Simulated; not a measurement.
# Sr6Te: from a guess to a relaxed structure

Aim: relax a trial structure of Sr6Te and see where it ends.

Method: DFT PBE, scalar-relativistic, plane waves, PAW.

**1. Starting point**

Symmetry: Pm-3m, No. 221, cubic system. The conventional cell has a = 5.888 Å, b = 5.888 Å, c = 5.888 Å, α = 90.00°, β = 90.00°, γ = 90.00°. Sr (site symmetry 4mm) has 5 Sr at 2.44 Å as nearest neighbours. Te (site symmetry m-3m) is surrounded by 24 Sr at 4.34 Å.

Structure file:

```cif
data_structure
_symmetry_space_group_name_H-M 'Pm-3m'
_symmetry_Int_Tables_number 221
_cell_length_a 5.8882
_cell_length_b 5.8882
_cell_length_c 5.8882
_cell_angle_alpha 90.000
_cell_angle_beta 90.000
_cell_angle_gamma 90.000
_cell_volume 204.15
loop_
_atom_site_label
_atom_site_type_symbol
_atom_site_symmetry_multiplicity
_atom_site_Wyckoff_symbol
_atom_site_fract_x
_atom_site_fract_y
_atom_site_fract_z
_atom_site_occupancy
Sr1 Sr 6 f 0.20700 0.50000 0.50000 1
Te1 Te 1 a 0.00000 0.00000 0.00000 1
```

Recipe of the guess: species swapped into a database cell of GdB6 (Pm-3m, No. 221), with Te on the Gd sites and Sr on the B sites. Its size is a rough estimate.

**2. A first look at the guess**

Contents of input.yaml:

```yaml
crystal:
  lattice:
    - [5.88820367, 0.0, 0.0]
    - [0.0, 5.88820367, 0.0]
    - [0.0, 0.0, 5.88820367]
  atoms:
    - { symbol: Sr, position: [0.207, 0.5, 0.5] }
    - { symbol: Sr, position: [0.5, 0.207, 0.5] }
    - { symbol: Sr, position: [0.793, 0.5, 0.5] }
    - { symbol: Sr, position: [0.5, 0.793, 0.5] }
    - { symbol: Sr, position: [0.5, 0.5, 0.207] }
    - { symbol: Sr, position: [0.5, 0.5, 0.793] }
    - { symbol: Te, position: [0.0, 0.0, 0.0] }
basis:
  ecutwfc: 420
kpoints:
  mp_grid: { grid: [4, 4, 4] }
hamiltonian:
  xc: pbe
scf:
  occupations: { method: gaussian, width: 0.1 }
  lower_state_search: "off"
output:
  forces: true
  stress: true
  eigenvalues: true
```

On the command line:

```sh
$ dft run input.yaml --threads 1 --pin off --max-ram 2048MiB --backend cpu --events-out ev --progress --plain --runs-dir out
```

The program printed, shortened:

```text
Warning: RAYON_NUM_THREADS=1 ignored (pool sized by the plan → 1); use --threads N
[...]
Pseudopotentials: kind: paw
Pseudopotential: Sr, paw, valence charge 10, recommended cutoff 420 eV (normal), Sr.paw
Pseudopotential: Te, paw, valence charge 16, recommended cutoff 420 eV (normal), Te.paw
Functional definition: PBE
[...]
Crystal: 7 atoms, lattice volume = 204.150 Å³
Basis set: ecut = 420 eV, 3911 PW (Γ), exchange–correlation on 80×80×80 points (8 copies of the dense FFT grid, shifted against one another)
Bands: 46, of which v1, the nominal top of the filled ones, is band 38 counted from 1 (37 counted from 0)
Symmetry: 48 space group operations
Space group: Pm-3m (ITA 221), of the structure as read, at distance tolerance 5.9e-5 Å
[...]
Free energy (F): -28216.835840 eV
[...]
E sigma→0 (E₀):  -28216.811031 eV
Entropy (-TS):   -0.049618 eV (-7.088 meV/atom)
Fermi energy:    10.414424 eV
[...]
--- Forces (eV/Å), atoms counted from 1 ---
  atom   1  Sr    -6.03843808     0.00000000     0.00000000
  atom   2  Sr    -0.00000000    -6.03843808     0.00000000
  atom   3  Sr     6.03843808    -0.00000000     0.00000000
  atom   4  Sr     0.00000000     6.03843808     0.00000000
  atom   5  Sr     0.00000000     0.00000000    -6.03843808
  atom   6  Sr     0.00000000     0.00000000     6.03843808
  atom   7  Te    -0.00000000     0.00000000     0.00000000
[...]
--- Stress (GPa, compression-positive) ---
       31.998502       0.000000       0.000000
        0.000000      31.998502       0.000000
        0.000000       0.000000      31.998502
  P = ⅓ Tr σ = 31.9985 GPa (319.985 kbar)
--- Band table (eV; the first three rows and the last of 10) ---
[...]
```

Run time: 7.8 s. Hardware: 1 thread of Arm Neoverse V1, shared host; peak memory 0.41 GiB.

The probe gives pressure 32.0 GPa, largest force 6.04 eV/Å, gap on this mesh none (metal). A cheap, loose relaxation comes first.

(Continued in part 2 of 4.)
